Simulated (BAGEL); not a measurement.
# BSiH3BrO (SMILES [SiH3]O[B]Br): UHF/STO-3G (density fitting with qzvpp-jkfit)

Aim: the vertical doublet–quartet gap of BSiH3BrO at UHF/STO-3G (density fitting with qzvpp-jkfit), from 2 runs. 

The calculation is run with BAGEL 1.2.2.

5 further runs of the same task are left out: 4 that didn't finish, 1 set aside as unsound or not needed.

## 1. The structure to begin with

The species is BSiH3BrO (7 atoms), meant as a doublet with charge 0. As SMILES, `[SiH3]O[B]Br`. Geometry: relaxed at PBE0-D4/def2-TZVP. This is one conformer, not always the lowest.

Bond lengths: Si1–O2 1.677 Å, O2–B3 1.316 Å, B3–Br4 1.934 Å, Si1–H5 1.480 Å, Si1–H6 1.478 Å, Si1–H7 1.480 Å. Angles: Si1–O2–B3 135.5°, O2–B3–Br4 124.7°, O2–Si1–H5 109.0°, O2–Si1–H6 105.7°, O2–Si1–H7 109.0°, H5–Si1–H6 111.0°, H5–Si1–H7 111.0°, H6–Si1–H7 111.0°.

## 2. The energy at UHF/STO-3G (density fitting with qzvpp-jkfit)

Contents of calc.json:

```json
{ "bagel" : [

{
  "title" : "molecule",
  "basis" : "sto-3g",
  "df_basis" : "qzvpp-jkfit",
  "angstrom" : "true",
  "geometry" : [
    { "atom" : "Si", "xyz" : [    0.147400,    0.893500,   -0.014600 ] },
    { "atom" : "O", "xyz" : [   -0.619900,   -0.365400,    0.784800 ] },
    { "atom" : "B", "xyz" : [   -0.696600,   -1.669600,    0.627000 ] },
    { "atom" : "Br", "xyz" : [    0.183400,   -2.661900,   -0.781100 ] },
    { "atom" : "H", "xyz" : [   -0.341600,    0.946500,   -1.410800 ] },
    { "atom" : "H", "xyz" : [   -0.221300,    2.120300,    0.722900 ] },
    { "atom" : "H", "xyz" : [    1.610000,    0.668700,    0.026100 ] }
  ]
},
{
  "title" : "uhf",
  "nopen" : 1
},
{
  "title" : "print",
  "file" : "orbitals.molden",
  "orbitals" : "true"
}

]}
```

The run is started by

```sh
BAGEL_NUM_THREADS=1 BAGEL calc.json > calc.out
```

Standard output:

```text
* using 1 threads per process

  ===============================================================
  ===============================================================

  *** Geometry ***

  { "atom" : "Si", "xyz" : [      0.278546,      1.688470,     -0.027590 ] },
  { "atom" : "O", "xyz" : [     -1.171441,     -0.690506,      1.483057 ] },
  { "atom" : "B", "xyz" : [     -1.316383,     -3.155087,      1.184858 ] },
  { "atom" : "Br", "xyz" : [      0.346576,     -5.030262,     -1.476065 ] },
  { "atom" : "H", "xyz" : [     -0.645530,      1.788626,     -2.666026 ] },
  { "atom" : "H", "xyz" : [     -0.418196,      4.006786,      1.366083 ] },
  { "atom" : "H", "xyz" : [      3.042459,      1.263660,      0.049322 ] },

  Number of auxiliary basis functions:      600

  Since a DF basis is specified, we compute 2- and 3-index integrals:
    o Being stored without compression. Storage requirement is 0.008 GB

  Number of basis functions:       40
  Number of electrons      :       65

    * METHOD: MOLECULE                             0.30

  *** Open-shell HF ***

  === Nuclear Repulsion ===
   271.7536500683

      * DIIS with orbital gradients will be used.

  === UHF iteration (sto-3g) ===
      0      -2930.20788888          0.02025555           0.10
      1      -2930.27492425          0.00795024           0.10
      2      -2930.28498195          0.00381763           0.10
      3      -2930.28726012          0.00094866           0.10
      4      -2930.28815163          0.00019566           0.10
      5      -2930.28824455          0.00006622           0.10
      6      -2930.28826946          0.00002438           0.10
      7      -2930.28827600          0.00001233           0.10
      8      -2930.28827813          0.00000363           0.10
      9      -2930.28827831          0.00000115           0.10
     10      -2930.28827833          0.00000072           0.10
     11      -2930.28827833          0.00000016           0.10
     12      -2930.28827833          0.00000005           0.10
     13      -2930.28827833          0.00000002           0.10
     14      -2930.28827833          0.00000001           0.10
     15      -2930.28827833          0.00000000           0.10
    * SCF iteration converged.

    * S^2 (UHF) is 0.7575

    * Permanent dipole moment:
           (   -0.026256,    -1.069488,    -0.179813) a.u.

    * METHOD: UHF                                  1.75

    * METHOD: PRINT                                0.00

  ===============================================================
```

It took 2.2 s on 1 thread of Arm Neoverse V1, shared host.

## 3. The quartet

Contents of hf.json:

```json
{ "bagel" : [

{
  "title" : "molecule",
  "basis" : "sto-3g",
  "df_basis" : "qzvpp-jkfit",
  "angstrom" : true,
  "geometry" : [
    { "atom" : "Si", "xyz" : [    0.147400,    0.893500,   -0.014600 ] },
    { "atom" : "O", "xyz" : [   -0.619900,   -0.365400,    0.784800 ] },
    { "atom" : "B", "xyz" : [   -0.696600,   -1.669600,    0.627000 ] },
    { "atom" : "Br", "xyz" : [    0.183400,   -2.661900,   -0.781100 ] },
    { "atom" : "H", "xyz" : [   -0.341600,    0.946500,   -1.410800 ] },
    { "atom" : "H", "xyz" : [   -0.221300,    2.120300,    0.722900 ] },
    { "atom" : "H", "xyz" : [    1.610000,    0.668700,    0.026100 ] }
  ]
},
{ "title" : "uhf", "nopen" : 3 },
{ "title" : "print", "file" : "orbitals.molden", "orbitals" : true }

]}
```

The run is started by

```sh
BAGEL_NUM_THREADS=1 BAGEL hf.json > hf.out
```

Standard output:

```text
* using 1 threads per process

  ===============================================================
  ===============================================================

  *** Geometry ***

  { "atom" : "Si", "xyz" : [      0.278546,      1.688470,     -0.027590 ] },
  { "atom" : "O", "xyz" : [     -1.171441,     -0.690506,      1.483057 ] },
  { "atom" : "B", "xyz" : [     -1.316383,     -3.155087,      1.184858 ] },
  { "atom" : "Br", "xyz" : [      0.346576,     -5.030262,     -1.476065 ] },
  { "atom" : "H", "xyz" : [     -0.645530,      1.788626,     -2.666026 ] },
  { "atom" : "H", "xyz" : [     -0.418196,      4.006786,      1.366083 ] },
  { "atom" : "H", "xyz" : [      3.042459,      1.263660,      0.049322 ] },

  Number of auxiliary basis functions:      600

  Since a DF basis is specified, we compute 2- and 3-index integrals:
    o Being stored without compression. Storage requirement is 0.008 GB

  Number of basis functions:       40
  Number of electrons      :       65

    * METHOD: MOLECULE                             0.30

  *** Open-shell HF ***

  === Nuclear Repulsion ===
   271.7536500683

      * DIIS with orbital gradients will be used.

  === UHF iteration (sto-3g) ===
      0      -2929.82678579          0.02275509           0.10
      1      -2929.98476444          0.01354465           0.10
      2      -2930.02909143          0.00598240           0.10
      3      -2930.04285873          0.00384380           0.10
      4      -2930.05257848          0.00127569           0.10
      5      -2930.05429918          0.00088330           0.10
      6      -2930.05507260          0.00038459           0.10
      7      -2930.05509396          0.00013817           0.10
      8      -2930.05510866          0.00000887           0.10
      9      -2930.05510903          0.00000499           0.10
     10      -2930.05510924          0.00000295           0.10
     11      -2930.05510929          0.00000262           0.10
     12      -2930.05510930          0.00000249           0.10
     13      -2930.05510931          0.00000237           0.10
     14      -2930.05510935          0.00000194           0.10
     15      -2930.05510940          0.00000131           0.10
     16      -2930.05510942          0.00000044           0.10
     17      -2930.05510943          0.00000015           0.10
     18      -2930.05510943          0.00000009           0.10
     19      -2930.05510943          0.00000004           0.10
     20      -2930.05510943          0.00000002           0.10
     21      -2930.05510943          0.00000001           0.10
    * SCF iteration converged.

    * S^2 (UHF) is 3.7582

    * Permanent dipole moment:
           (   -0.192568,    -2.764584,    -0.294507) a.u.

    * METHOD: UHF                                  2.32

    * METHOD: PRINT                                0.00

  ===============================================================
```

Wall time 2.7 s (1 thread of Arm Neoverse V1, shared host).

## 4. Results

At UHF/STO-3G (density fitting with qzvpp-jkfit):

```
                                        quantity           value
                           doublet: total energy  -2930.28828 Eh
                          doublet: dipole moment          2.76 D
                                   doublet: ⟨S²⟩           0.757
                           quartet: total energy  -2930.05511 Eh
                          quartet: dipole moment          7.08 D
                                   quartet: ⟨S²⟩           3.758
vertical energy of the quartet above the doublet        6.345 eV
```

**Reading.** At this shape the quartet lies 6.34 eV (146 kcal/mol) above the doublet. In a minimal basis such a difference can be off by several eV, whatever the method.
